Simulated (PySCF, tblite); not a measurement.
# C₂H₈Al₂Cl₂: geometry, infrared bands and NMR shifts

Wanted: the infrared bands and NMR shifts of C₂H₈Al₂Cl₂ (`C[CH2][AlH-]1[Cl+][AlH2-][Cl+]1`), by calculation.

Programs: tblite 0.8.0 and PySCF 2.14.0, with density-fitted response routines of our own. Each step states its level of theory. These are calculated values for one molecule in the gas phase, unless marked as measured. Atoms count from 0, in the outputs and in this text.

### Step 1. Starting geometry

14 atoms, charge 0, multiplicity 1; geometry from: force field or distance geometry start.

Bonds of the start (Å): C0–C1 1.49, C1–Al2 2.00, Al2–Cl3 2.23, Cl3–Al4 2.23, Al4–Cl5 2.21, Cl5–Al2 2.19, C0–H6 1.12, C0–H7 1.11, C0–H8 1.10, C1–H9 1.10, C1–H10 1.11, Al2–H11 1.59, Al4–H12 1.60, Al4–H13 1.59.

### Step 2. Optimising the geometry with GFN2-xTB

Job settings and geometry (Å):

```
{"job": {"kind": "relax", "xc": "GFN2-xTB", "basis": "xTB"}, "charge": 0, "multiplicity": 1}
C     -2.435700     0.254400     0.100100
C     -1.035200     0.487300     0.554700
Al     0.239100     0.056900    -0.923000
Cl     1.715100     1.714400    -1.086500
Al     3.002000     0.471900     0.251200
Cl     1.869000    -1.305100    -0.404200
H     -2.919900    -0.513500     0.749600
H     -2.478900    -0.123000    -0.941500
H     -3.056000     1.167400     0.118900
H     -0.920700     1.541100     0.853500
H     -0.784900    -0.121100     1.448500
H     -0.472500    -0.343600    -2.291200
H      2.771400     0.707500     1.812600
H      4.506500     0.565200    -0.264900
```

Run with:

```sh
$ OMP_NUM_THREADS=1 python probes_run.py task.json out
```

The driver reads the jobs from task.json and runs them one after another.

What it wrote:

```text
step      E/eV     max force
  0    -537.93586    1.871
  1    -538.03555    0.772
  2    -538.07542    0.498
  3    -538.10401    0.454
  4    -538.11793    0.441
  5    -538.13468    0.379
  6    -538.14651    0.460
  7    -538.15869    0.326
  8    -538.16880    0.351
  9    -538.18043    0.402
 10    -538.19246    0.409
 11    -538.20277    0.337
 12    -538.20944    0.183
 13    -538.21379    0.224
 14    -538.21840    0.271
 15    -538.22341    0.306
 16    -538.22714    0.186
 17    -538.22937    0.107
 18    -538.23089    0.088
 19    -538.23228    0.103
 20    -538.23374    0.113
 21    -538.23527    0.128
 22    -538.23685    0.111
 23    -538.23854    0.108
 24    -538.24056    0.124
 25    -538.24315    0.175
 26    -538.24654    0.207
 27    -538.25089    0.213
 28    -538.25594    0.193
 29    -538.26097    0.210
 30    -538.26546    0.181
 31    -538.26916    0.138
 32    -538.27202    0.133
 33    -538.27462    0.141
 34    -538.27743    0.167
 35    -538.28066    0.213
 36    -538.28386    0.180
 37    -538.28602    0.083
 38    -538.28709    0.060
 39    -538.28769    0.074
 40    -538.28825    0.094
 41    -538.28887    0.073
 42    -538.28964    0.064
 43    -538.29037    0.070
 44    -538.29139    0.079
 45    -538.29270    0.100
 46    -538.29429    0.088
 47    -538.29592    0.080
 48    -538.29731    0.092
 49    -538.29837    0.099
 50    -538.29925    0.069
 51    -538.30010    0.069
 52    -538.30098    0.089
 53    -538.30198    0.099
 54    -538.30318    0.105
 55    -538.30462    0.083
 56    -538.30626    0.092
 57    -538.30808    0.092
 58    -538.31020    0.120
 59    -538.31278    0.125
 60    -538.31579    0.117
 61    -538.31876    0.127
 62    -538.32125    0.146
 63    -538.32346    0.144
 64    -538.32585    0.122
 65    -538.32710    0.184
 66    -538.33026    0.143
 67    -538.33214    0.096
 68    -538.33443    0.079
 69    -538.33608    0.093
 70    -538.33810    0.109
 71    -538.33949    0.112
 72    -538.34101    0.092
 73    -538.34368    0.100
 74    -538.34565    0.105
 75    -538.34835    0.096
 76    -538.35093    0.105
 77    -538.35271    0.097
 78    -538.35384    0.082
 79    -538.35465    0.084
 80    -538.35624    0.082
 81    -538.35784    0.101
 82    -538.36012    0.109
 83    -538.36217    0.105
 84    -538.36439    0.113
 85    -538.36679    0.123
 86    -538.36906    0.121
 87    -538.37065    0.176
 88    -538.37291    0.116
 89    -538.37609    0.097
 90    -538.38046    0.082
 91    -538.38488    0.129
 92    -538.38708    0.119
 93    -538.38804    0.084
 94    -538.38861    0.056
 95    -538.38922    0.045
 96    -538.38988    0.057
 97    -538.39034    0.054
 98    -538.39097    0.061
 99    -538.39174    0.062
100    -538.39249    0.054
101    -538.39302    0.046
102    -538.39341    0.045
103    -538.39380    0.048
104    -538.39421    0.039
105    -538.39461    0.058
106    -538.39506    0.066
107    -538.39570    0.064
108    -538.39661    0.087
109    -538.39748    0.071
110    -538.39822    0.044
111    -538.39856    0.032
112    -538.39870    0.030
113    -538.39886    0.030
114    -538.39908    0.034
115    -538.39927    0.035
116    -538.39942    0.025
117    -538.39956    0.026
118    -538.39972    0.031
119    -538.39995    0.034
120    -538.40022    0.042
121    -538.40053    0.042
122    -538.40087    0.038
123    -538.40117    0.037
124    -538.40140    0.034
125    -538.40156    0.036
126    -538.40168    0.034
127    -538.40182    0.029
128    -538.40196    0.026
129    -538.40205    0.017
130    -538.40207    0.010
131    -538.40208    0.006
```

Step by step: (not every step is listed)

```tsv
step	energy from step 0 (eV)	largest force (eV/Å)
0	0.0000	1.8707
1	-0.0997	0.7717
2	-0.1396	0.4984
3	-0.1681	0.4543
4	-0.1821	0.4406
5	-0.1988	0.3789
6	-0.2106	0.4605
7	-0.2228	0.3255
8	-0.2329	0.3513
19	-0.2964	0.1032
30	-0.3296	0.1810
41	-0.3530	0.0727
52	-0.3651	0.0885
63	-0.3876	0.1441
74	-0.4098	0.1049
85	-0.4309	0.1232
96	-0.4540	0.0568
107	-0.4598	0.0637
118	-0.4639	0.0305
126	-0.4658	0.0345
127	-0.4660	0.0295
128	-0.4661	0.0263
129	-0.4662	0.0167
130	-0.4662	0.0102
131	-0.4662	0.0060
```

Close pairs (by a distance rule), those that changed most:

```tsv
bond	before (Å)	after (Å)	change (Å)
Cl3–Al4	2.234	2.179	-0.054
Al4–H12	1.596	1.542	-0.054
Al4–H13	1.593	1.541	-0.052
Al2–H11	1.593	1.543	-0.050
C0–C1	1.491	1.540	+0.049
Al2–Cl5	2.186	2.221	+0.034
Al4–Cl5	2.207	2.179	-0.028
C0–H6	1.116	1.089	-0.027
```

The final coordinates are the input of the step that follows.

### Step 3. Vibrational analysis with GFN2-xTB

Job settings and geometry (Å):

```
{"job": {"kind": "ir", "xc": "GFN2-xTB", "basis": "xTB"}, "charge": 0, "multiplicity": 1}
C     -2.521691     0.171928    -0.078016
C     -1.268908     0.389237     0.790607
Al     0.197420     0.252180    -0.539733
Cl     1.682786     1.901940    -0.498759
Al     3.274105     0.510809     0.032628
Cl     1.845867    -1.134112     0.000430
H     -3.438328     0.208124     0.509580
H     -2.474785    -0.795282    -0.578513
H     -2.584341     0.933383    -0.855328
H     -1.368806     1.353288     1.308763
H     -1.269182    -0.363963     1.591107
H     -0.018229    -0.009002    -2.045178
H      3.694680     0.774184     1.492723
H      4.248734     0.366863    -1.152478
```

What it wrote:

```text
mode    cm-1     km/mol
  1      22.7      0.12
  2      54.8      0.01
  3      92.1      0.00
  4     102.0      0.17
  5     144.4      0.93
  6     175.5      0.01
  7     208.1      2.07
  8     244.3      0.57
  9     333.0     13.47
 10     354.2     79.02
 11     375.6      0.00
 12     384.5     13.09
 13     417.3     35.19
 14     498.9      0.96
 15     538.9      5.41
 16     611.2     32.71
 17     642.0    407.46
 18     648.9    721.20
 19     758.9    341.12
 20     905.4      7.21
 21     967.8     25.13
 22    1023.1     11.09
 23    1214.1      4.12
 24    1233.9      6.69
 25    1411.4      1.02
 26    1458.4      8.29
 27    1503.8      2.37
 28    1504.0      1.27
 29    1791.8    104.18
 30    1799.6    113.46
 31    1815.2    379.81
 32    2870.0     30.18
 33    2891.5     20.82
 34    2989.7     41.96
 35    2994.2     54.61
 36    3007.3     22.15
```

Which atoms move in the most intense modes:

```tsv
cm⁻¹	km/mol	atoms
354	79.0	Al2 48 %, Cl3 19 %, Cl5 19 %
642	407.5	H11 54 %, Al2 28 %, C1 10 %
649	721.2	H12 25 %, H13 25 %, H11 22 %
759	341.1	H12 47 %, H13 46 %
1792	104.2	H11 95 %
1800	113.5	H12 64 %, H13 34 %
1815	379.8	H13 62 %, H12 31 %
2994	54.6	H6 57 %, H8 22 %, H7 12 %
```

### Step 4. Nuclear shieldings: PBE0/pcSseg-1

The job, as its differences from that of step 3:

```diff
@@ -1,2 +1,2 @@
-{"job": {"kind": "ir", "xc": "GFN2-xTB", "basis": "xTB"}, "charge": 0, "multiplicity": 1}
+{"job": {"kind": "nmr", "xc": "PBE0", "basis": "pcSseg-1"}, "charge": 0, "multiplicity": 1}
 C     -2.521691     0.171928    -0.078016
```

Method: GIAO PBE0/pcSseg-1 NMR shielding, non-relativistic, gas phase.

What it wrote:

```text
coarse grid: 13632 points
cycle   1  E = -1485.6431237332  dE =  3.984e-01  |g| = 4.203e-01  |ddm| = 3.299e+00
cycle   2  E = -1485.6338214160  dE =  9.302e-03  |g| = 4.688e-01  |ddm| = 8.305e-01
cycle   3  E = -1485.6911966116  dE = -5.738e-02  |g| = 4.847e-02  |ddm| = 4.567e-01
cycle   4  E = -1485.6917667480  dE = -5.701e-04  |g| = 1.699e-02  |ddm| = 6.476e-02
cycle   5  E = -1485.6918234787  dE = -5.673e-05  |g| = 3.082e-03  |ddm| = 1.787e-02
cycle   6  E = -1485.6918256642  dE = -2.185e-06  |g| = 1.070e-03  |ddm| = 3.438e-03
final grid: 112664 points
cycle   7  E = -1485.7234173442  dE = -2.782e-05  |g| = 6.635e-03  |ddm| = 1.695e-02
cycle   8  E = -1485.7234136373  dE =  3.707e-06  |g| = 7.208e-03  |ddm| = 1.046e-02
cycle   9  E = -1485.7234266543  dE = -1.302e-05  |g| = 6.997e-04  |ddm| = 6.033e-03
cycle  10  E = -1485.7234267477  dE = -9.344e-08  |g| = 1.516e-04  |ddm| = 7.195e-04
cycle  11  E = -1485.7234267532  dE = -5.466e-09  |g| = 3.483e-05  |ddm| = 1.569e-04
cycle  12  E = -1485.7234267534  dE = -2.567e-10  |g| = 9.119e-06  |ddm| = 3.271e-05
converged SCF energy = -1485.7234267534

GIAO shielding tensors (ppm)
atom      isotropic    diamagn.    paramagn.     s11        s22        s33       span
  0 C      174.048     246.693     -72.645    168.731    170.652    182.762     14.031
  1 C      180.487     250.316     -69.829    170.363    183.075    188.023     17.659
  2 Al     405.121     796.132    -391.011    337.891    361.967    515.505    177.614
  3 Cl     928.481    1151.346    -222.865    837.593    948.654    999.196    161.604
  4 Al     412.877     795.076    -382.200    358.485    383.181    496.964    138.479
  5 Cl     928.612    1152.129    -223.517    837.611    948.928    999.296    161.685
  6 H       30.053      27.579       2.474     24.812     27.515     37.833     13.021
  7 H       30.680      29.776       0.904     25.933     29.409     36.697     10.764
  8 H       30.684      29.297       1.387     25.963     29.352     36.736     10.773
  9 H       30.973      31.041      -0.068     26.381     29.837     36.701     10.320
 10 H       30.974      31.574      -0.600     26.384     29.853     36.687     10.303
 11 H       27.112      29.885      -2.773     23.757     25.339     32.240      8.484
 12 H       27.143      28.634      -1.491     24.118     24.167     33.142      9.024
 13 H       27.102      28.135      -1.033     23.850     24.208     33.248      9.399
```

Run time: 39 s. Hardware: 1 thread of Arm Neoverse N1, shared host; peak memory 0.76 GiB.

Shifts follow as δ = σ(reference) − σ, with reference shieldings (ppm) from runs at the same level and on the same kind of geometry: 1H TMS 31.72, 13C TMS 186.9, 27Al AlH4- 490.0, 35Cl HCl 950. The references are single molecules in the gas phase. Shifts against hydride references such as AlH4− lie on their own scale. Atoms listed in one row are averaged.

```tsv
atoms	environment	σ (ppm)	δ (ppm)
C0	methyl carbon	174.0	12.9
C1	sp3 CH2 bonded to Al	180.5	6.4
H13	hydrogen on an aluminium bonded to 2 Cl, in a 4-membered ring	27.10	4.61
H11	hydrogen on an aluminium bonded to C, 2 Cl, in a 4-membered ring	27.11	4.61
H12	hydrogen on an aluminium bonded to 2 Cl, in a 4-membered ring	27.14	4.57
H6, H7, H8	hydrogen on a methyl carbon	30.47	1.24
H9, H10	hydrogen on an sp3 CH2 bonded to Al	30.97	0.74
Al2	aluminium bonded to C, 2 Cl, H, in a 4-membered ring	405.1	84.8
Al4	aluminium bonded to 2 Cl, 2 H, in a 4-membered ring	412.9	77.1
Cl3, Cl5	chlorine bonded to 2 Al, in a 4-membered ring	929	21
```

The run also stored atomic charges by several schemes (e):

```tsv
atoms	Mulliken	IAO	Hirshfeld	ESP fit
C0	-0.31	-0.40	-0.12	0.24
C1	-0.63	-0.61	-0.22	-0.12
Al2	0.87	0.78	0.40	0.56
Cl3, Cl5	-0.34	-0.23	-0.03	-0.20
Al4	0.71	0.66	0.36	0.71
```

Mayer bond orders: C0–C1 1.01, C1–Al2 0.88, Al2–Cl3 0.51, Cl3–Al4 0.55, Al4–Cl5 0.55, Cl5–Al2 0.51.

### Step 5. Outcome

| quantity | value |
| --- | --- |
| strongest single infrared mode (GFN2-xTB) | 649 cm⁻¹, 721 km/mol |
| zero-point energy (GFN2-xTB) | 54.3 kcal/mol |
| 13C shifts against TMS (PBE0/pcSseg-1) | 12.9, 6.4 ppm |
| 1H shifts against TMS (PBE0/pcSseg-1, means over atoms taken as alike) | 4.61, 4.61, 4.57, 1.24, 0.74 ppm |
| 27Al shifts against AlH4- (PBE0/pcSseg-1) | 84.8, 77.1 ppm |
| 35Cl shifts against HCl (PBE0/pcSseg-1, means over atoms taken as alike) | 21 ppm |

What this shows: Relaxing lowered the energy by 0.466 eV in 131 steps; the close pair that moved most is Cl3–Al4, from 2.234 to 2.179 Å. All 36 modes are real, so the xTB geometry is a minimum. The strongest single mode, at 649 cm⁻¹, has its largest shares on H12, H13 and H11 (the list is cut at 3 atoms). Unscaled tight-binding wavenumbers are off by several per cent, some by more. Its intensities can rank the bands wrongly. At PBE0/pcSseg-1: The widest tensor belongs to Al2: span 178 ppm, with a paramagnetic part of -391 ppm.
